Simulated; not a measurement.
# V4GaS8: the cost of one run

Program: an electronic-structure code. Level of theory: DFT PBE, scalar-relativistic, plane waves, PAW. These are calculated values, not measurements.

### 1 The system as given

It takes space group F-43m (No. 216, cubic). The conventional cell has a = 9.729 Å, b = 9.729 Å, c = 9.729 Å, α = 90.00°, β = 90.00°, γ = 90.00°. Around V (site symmetry 3m) lie 6 S at 2.30 to 2.54 Å. Around Ga (site symmetry -43m) lie 4 S at 2.30 Å. Around S (site symmetry 3m) lie 3 V at 2.30 Å. Around S (site symmetry 3m) lie 1 Ga at 2.30 Å and 3 V at 2.54 Å.

Coordinates:

```
V Ga S
1.0
     0.00000    4.86461    4.86461
     4.86461    0.00000    4.86461
     4.86461    4.86461    0.00000
V Ga S
4 1 8
Direct
  0.60598 0.60598 0.60598
  0.18206 0.60598 0.60598
  0.60598 0.60598 0.18206
  0.60598 0.18206 0.60598
  0.00000 0.00000 0.00000
  0.37135 0.37135 0.37135
  0.88594 0.37135 0.37135
  0.37135 0.37135 0.88594
  0.37135 0.88594 0.37135
  0.86327 0.86327 0.86327
  0.41018 0.86327 0.86327
  0.86327 0.86327 0.41018
  0.86327 0.41018 0.86327
```

An earlier run at PBE left this cell at 17.711 Å³/atom and 0.00 GPa (6×6×6 mesh).

### 2 Ferrimagnetic, in the cell as typed

input.yaml reads:

```yaml
crystal:
  lattice:
    - [0.0, 4.8646115824, 4.8646115824]
    - [4.8646115824, 0.0, 4.8646115824]
    - [4.8646115824, 4.8646115824, 0.0]
  atoms:
    - { symbol: V, position: [0.6059789913, 0.6059789913, 0.6059789913], spin: 2.0 }
    - { symbol: V, position: [0.182063026, 0.6059789913, 0.6059789913], spin: 2.0 }
    - { symbol: V, position: [0.6059789913, 0.6059789913, 0.182063026], spin: 2.0 }
    - { symbol: V, position: [0.6059789913, 0.182063026, 0.6059789913], spin: -2.0 }
    - { symbol: Ga, position: [0.0, 0.0, 0.0] }
    - { symbol: S, position: [0.3713532761, 0.3713532761, 0.3713532761] }
    - { symbol: S, position: [0.8859401718, 0.3713532761, 0.3713532761] }
    - { symbol: S, position: [0.3713532761, 0.3713532761, 0.8859401718] }
    - { symbol: S, position: [0.3713532761, 0.8859401718, 0.3713532761] }
    - { symbol: S, position: [0.8632741965, 0.8632741965, 0.8632741965] }
    - { symbol: S, position: [0.4101774104, 0.8632741965, 0.8632741965] }
    - { symbol: S, position: [0.8632741965, 0.8632741965, 0.4101774104] }
    - { symbol: S, position: [0.8632741965, 0.4101774104, 0.8632741965] }
basis:
  ecutwfc: 420
  ecutrho_ratio: 4
kpoints:
  mp_grid: { grid: [6, 6, 6] }
hamiltonian:
  xc: pbe
scf:
  occupations: { method: gaussian, width: 0.05 }
  lower_state_search: "off"
output:
  forces: true
  stress: true
  eigenvalues: true
  populations: true
magnetization:
  spin_polarized: true
```

The run is started by

```console
dft run input.yaml --threads 8 --pin off --max-ram 22528MiB --backend cpu --events-out ev --progress --plain --runs-dir out
```

Q: Estimate wall time and peak memory on 8 threads of Arm Neoverse V1, shared host.

About 34 s, with a peak of 1.5 GiB.
